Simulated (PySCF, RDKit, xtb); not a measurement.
# Which structure has the formula AlSnH5S?, part 4 of 4

Given the formula AlSnH5S and nothing else, which arrangement of the atoms is the most stable in the gas at 298.15 K, and what are its properties?

xtb, the unnamed code and PySCF; isolated molecules. Earlier steps stand in the parts before.

### 15 Electronic excitations (TD-B3LYP/def2-SVPD)

An in-house driver calls PySCF's response routines at TD-B3LYP/def2-SVPD; it has no typed input.

The log of the run:

```text
coarse grid: 33056 points
cycle   1  E = -853.3588069972  dE = -1.861e+01  |g| = 3.291e+00  |ddm| = 1.289e+01
cycle   2  E = -778.1066444163  dE =  7.525e+01  |g| = 8.583e+00  |ddm| = 2.561e+01
cycle   3  E = -857.7303456995  dE = -7.962e+01  |g| = 8.042e-01  |ddm| = 2.307e+01
cycle   4  E = -857.5298557060  dE =  2.005e-01  |g| = 8.307e-01  |ddm| = 2.423e+00
cycle   5  E = -857.8519809163  dE = -3.221e-01  |g| = 2.372e-01  |ddm| = 1.128e+00
cycle   6  E = -857.8670875109  dE = -1.511e-02  |g| = 1.886e-01  |ddm| = 6.709e-01
cycle   7  E = -857.8797637055  dE = -1.268e-02  |g| = 2.820e-02  |ddm| = 3.290e-01
cycle   8  E = -857.8800239777  dE = -2.603e-04  |g| = 1.150e-02  |ddm| = 6.224e-02
cycle   9  E = -857.8800754653  dE = -5.149e-05  |g| = 2.500e-03  |ddm| = 2.312e-02
cycle  10  E = -857.8800779911  dE = -2.526e-06  |g| = 4.201e-04  |ddm| = 4.265e-03
final grid: 64544 points
cycle  11  E = -857.8799983634  dE = -4.910e-08  |g| = 4.526e-04  |ddm| = 3.165e-03
cycle  12  E = -857.8799983396  dE =  2.383e-08  |g| = 5.212e-04  |ddm| = 1.518e-03
cycle  13  E = -857.8799984448  dE = -1.052e-07  |g| = 4.966e-05  |ddm| = 8.370e-04
cycle  14  E = -857.8799984457  dE = -8.311e-10  |g| = 7.331e-06  |ddm| = 8.548e-05
converged SCF energy = -857.8799984457

Static polarisability (au): isotropic 100.735, principal 87.802 94.704 119.700

Singlet excitations
state   eV       nm        f      main configurations
  1   4.3352    286.0   0.03588   H->L 0.97
  2   4.8256    256.9   0.08176   H->L+1 0.96
  3   5.5809    222.2   0.00717   H-1->L 0.93
  4   5.6278    220.3   0.06794   H->L+2 0.86
  5   5.7392    216.0   0.02283   H-3->L 0.43, H-2->L 0.42
  6   5.9014    210.1   0.00980   H-1->L+1 0.86, H-3->L 0.11
  7   6.0597    204.6   0.05174   H-2->L 0.29, H-3->L 0.28, H-2->L+1 0.14
  8   6.0760    204.1   0.00818   H-2->L+1 0.75, H-4->L 0.15

Triplet excitations (Tamm-Dancoff, eV): 3.5071 4.0080 5.1363
```

Run time: 7.5 s. Hardware: 2 threads of Arm Neoverse V1, shared host; peak memory 0.46 GiB.

The roots found:

```
excited state  energy (eV)  strength
            1        4.335    0.0359
            2        4.826    0.0818
            3        5.581    0.0072
            4        5.628    0.0679
            5        5.739    0.0228
            6        5.901    0.0098
            7        6.060    0.0517
            8        6.076    0.0082
```

### 16 The cation at the same geometry (PBE0/def2-TZVPD)

File geometry.xyz:

```xyz
8

Al     1.119442    -0.740238    -1.179998
S      2.321432     1.271533    -0.900428
Sn     0.479085     1.310493     1.023038
H      0.279936    -0.649134    -2.525164
H      1.991687    -1.961759    -0.677963
H      1.626951     1.989350    -1.812828
H     -0.038439    -0.311222     0.073694
H      1.628258     0.277319     1.897397
```

File calc.py:

```python
from pyscf import gto, dft

mol = gto.M(
    atom='geometry.xyz',
    max_memory=3720,
    basis='def2-tzvpd',
    verbose=3,
    ecp={'Sn': 'def2-svp'},
    spin=1,
    charge=1,
)

ks = dft.UKS(mol)
ks.xc = 'pbe0'
ks = ks.density_fit(auxbasis='def2-universal-jkfit')
ks.max_cycle = 100
ks.grids.level = 3
ks.conv_tol = 1e-09
ks.kernel()
if not ks.converged:
    ks = ks.newton().run(ks.mo_coeff, ks.mo_occ)
for _ in range(3):
    mo, _, stable, _ = ks.stability(return_status=True)
    if stable:
        break
    ks.kernel(ks.make_rdm1(mo, ks.mo_occ))

e_tot = ks.e_tot
print('E = %.10f Eh' % e_tot)
```

Run with:

```
$ OMP_NUM_THREADS=2 python calc.py
```

The log of the run:

```text
WARN: HOMO -0.496078088222418 >= LUMO -0.496078088222421

converged SCF energy = -857.40181016036  <S^2> = 0.75853273  2S+1 = 2.0085146
<class 'pyscf.df.df_jk.DFUKS'> wavefunction is stable in the internal stability analysis
E = -857.4018101604 Eh
```

It took 7.7 min on 2 threads of Arm Neoverse V1, shared host; peak memory 0.85 GiB.

### 17 The anion at the same geometry (PBE0/def2-TZVPD)

File input.py:

```python
from pyscf import gto, dft

mol = gto.M(
    atom='''
Al       1.119442      -0.740238      -1.179998
S        2.321432       1.271533      -0.900428
Sn       0.479085       1.310493       1.023038
H        0.279936      -0.649134      -2.525164
H        1.991687      -1.961759      -0.677963
H        1.626951       1.989350      -1.812828
H       -0.038439      -0.311222       0.073694
H        1.628258       0.277319       1.897397
''',
    charge=-1,
    spin=1,
    ecp={'Sn': 'def2-svp'},
    max_memory=3720,
    verbose=3,
    basis='def2-tzvpd',
)

ks = dft.UKS(mol)
ks.xc = 'pbe0'
ks = ks.density_fit(auxbasis='def2-universal-jkfit')
ks.max_cycle = 100
ks.grids.level = 3
ks.conv_tol = 1e-09
ks.kernel()
if not ks.converged:
    ks = ks.newton().run(ks.mo_coeff, ks.mo_occ)
for _ in range(3):
    mo, _, stable, _ = ks.stability(return_status=True)
    if stable:
        break
    ks.kernel(ks.make_rdm1(mo, ks.mo_occ))

e_tot = ks.e_tot
print('Final energy', e_tot)
```

Run with:

```
$ OMP_NUM_THREADS=2 python input.py
```

The log of the run:

```text
WARN: HOMO -0.484830684949837 >= LUMO -0.484830684949842

converged SCF energy = -857.741310790949  <S^2> = 0.75379997  2S+1 = 2.0037964
<class 'pyscf.df.df_jk.DFUKS'> wavefunction is stable in the internal stability analysis
Final energy -857.7413107909491
```

It took 5.3 min on 2 threads of Arm Neoverse V1, shared host; peak memory 0.85 GiB.

### 18 The triplet at the same geometry (PBE0/def2-TZVPD)

File input.py:

```python
from pyscf import gto, dft

mol = gto.Mole()
mol.atom = '''
Al     1.119442    -0.740238    -1.179998
S      2.321432     1.271533    -0.900428
Sn     0.479085     1.310493     1.023038
H      0.279936    -0.649134    -2.525164
H      1.991687    -1.961759    -0.677963
H      1.626951     1.989350    -1.812828
H     -0.038439    -0.311222     0.073694
H      1.628258     0.277319     1.897397
'''
mol.ecp = {'Sn': 'def2-svp'}
mol.verbose = 3
mol.max_memory = 3720
mol.charge = 0
mol.spin = 2
mol.basis = 'def2-tzvpd'
mol.build()

mf = dft.UKS(mol)
mf.xc = 'pbe0'
mf = mf.density_fit(auxbasis='def2-universal-jkfit')
mf.max_cycle = 100
mf.grids.level = 3
mf.conv_tol = 1e-09
mf.kernel()
if not mf.converged:
    mf = mf.newton().run(mf.mo_coeff, mf.mo_occ)
for _ in range(3):
    mo, _, stable, _ = mf.stability(return_status=True)
    if stable:
        break
    mf.kernel(mf.make_rdm1(mo, mf.mo_occ))

etot = mf.e_tot
print(f'total energy: {etot:.8f} hartree')
```

Run with:

```
$ OMP_NUM_THREADS=2 python input.py
```

The log of the run:

```text
WARN: HOMO -0.484830684949833 >= LUMO -0.496078088222421

WARN: HOMO -0.0284469722699612 >= LUMO -0.0498765309186565

WARN: HOMO -0.188813668710192 >= LUMO -0.235038631186248

WARN: HOMO -0.0965426731496591 >= LUMO -0.189759884274449

WARN: HOMO -0.107384423649657 >= LUMO -0.227484088837132

WARN: HOMO -0.132600072232354 >= LUMO -0.21063104489226

WARN: HOMO -0.139883810491085 >= LUMO -0.199785588690233

WARN: HOMO -0.140393554232645 >= LUMO -0.19563090913384

WARN: HOMO -0.140847357794497 >= LUMO -0.194957554203199

WARN: HOMO -0.141162186795177 >= LUMO -0.195032433999131

WARN: HOMO -0.14133798840972 >= LUMO -0.19509969865112

WARN: HOMO -0.141332617797159 >= LUMO -0.195056178169025

WARN: HOMO -0.141377621019918 >= LUMO -0.195104159476429

WARN: HOMO -0.141391301989021 >= LUMO -0.195102693948812

WARN: HOMO -0.14138893664526 >= LUMO -0.195093667835891

WARN: HOMO -0.141389481838231 >= LUMO -0.195087771949517

WARN: HOMO -0.141388947296641 >= LUMO -0.195086254499969

WARN: HOMO -0.141387352981774 >= LUMO -0.195086895105291

WARN: HOMO -0.141386692053196 >= LUMO -0.195086057988291

WARN: HOMO -0.141387207481603 >= LUMO -0.19508727492358

converged SCF energy = -857.605741422589  <S^2> = 2.0059722  2S+1 = 3.0039788
<class 'pyscf.df.df_jk.DFUKS'> wavefunction is stable in the internal stability analysis
total energy: -857.60574142 hartree
```

Wall time 6.5 min (2 threads of Arm Neoverse V1, shared host); peak memory 0.85 GiB.

### 19 Stability of the closed-shell solution (PBE0/def2-SVP)

File input.xyz:

```xyz
8
AlH5SSn
Al     1.119442    -0.740238    -1.179998
S      2.321432     1.271533    -0.900428
Sn     0.479085     1.310493     1.023038
H      0.279936    -0.649134    -2.525164
H      1.991687    -1.961759    -0.677963
H      1.626951     1.989350    -1.812828
H     -0.038439    -0.311222     0.073694
H      1.628258     0.277319     1.897397
```

File input.py:

```python
# AlH5SSn
from pyscf import gto, dft

mol = gto.Mole()
mol.atom = 'input.xyz'
mol.verbose = 3
mol.max_memory = 3720
mol.charge = 0
mol.ecp = {'Sn': 'def2-svp'}
mol.basis = 'def2-svp'
mol.build()

ks = dft.RKS(mol, xc='pbe0')
ks = ks.density_fit(auxbasis='def2-universal-jkfit')
ks.max_cycle = 100
ks.grids.level = 3
ks.kernel()
if not ks.converged:
    ks = ks.newton().run(ks.mo_coeff, ks.mo_occ)

e_final = ks.e_tot
print(f'total energy: {e_final:.8f} hartree')
mo_i, mo_e, stable_i, stable_e = ks.stability(internal=True, external=True, return_status=True)
print('stable: internal', stable_i, 'external', stable_e)
```

Run with:

```
$ OMP_NUM_THREADS=2 python input.py
```

The log of the run:

```text
converged SCF energy = -857.501199608028
total energy: -857.50119961 hartree
<class 'pyscf.df.df_jk.DFRKS'> wavefunction is stable in the internal stability analysis
<class 'pyscf.df.df_jk.DFRKS'> wavefunction is stable in the real -> complex stability analysis
<class 'pyscf.df.df_jk.DFRKS'> wavefunction is stable in the RHF/RKS -> UHF/UKS stability analysis
stable: internal True external True
```

Wall time 57 s (2 threads of Arm Neoverse V1, shared host); peak memory 0.5 GiB.

### 20 Outcome

This closing draws on all 4 parts.

| quantity | value |
| --- | --- |
| lowest structure found | hydrogen-bridged, singlet |
| next finalist | [AlH2][S][SnH3], singlet, 5.9 kcal/mol higher in G |
| share at equilibrium, among the finalists | 100.0 % |
| funnel | 15 starts, 11 minima at GFN2-xTB from these starts (16 with those found later), 9 screening runs, 2 rescued, 3 relaxed, 3 ranked |
| lowest excitation (TD-B3LYP/def2-SVPD) | 4.34 eV (f = 0.036) |
| strongest of the states computed, same level | 4.83 eV (f = 0.082) |
| lowest triplet excitation, same level, Tamm-Dancoff | 3.51 eV |

What this shows: a hydrogen-bridged structure, in which H7 bridges Al1 and Sn3 (1.760 and 1.949 Å) comes out lowest. The margin of 5.9 kcal/mol over the next finalist is beyond the usual error of the last level; it says nothing of structures that weren't ranked. r2SCAN-D4/def2-SVP, PBE0-D4/def2-SVP and MP2/def2-SVP already put its bonding pattern lowest among the structures in one piece; HF/def2-SVP favours the singlet [AlH2][S][SnH3]. Spin-orbit coupling, which matters for elements this heavy, is left out. The search is not exhaustive (a finite list of starts, one conformer a finalist), so a lower isomer can't be ruled out. Patterns outside the rules of the enumeration were met only by chance.
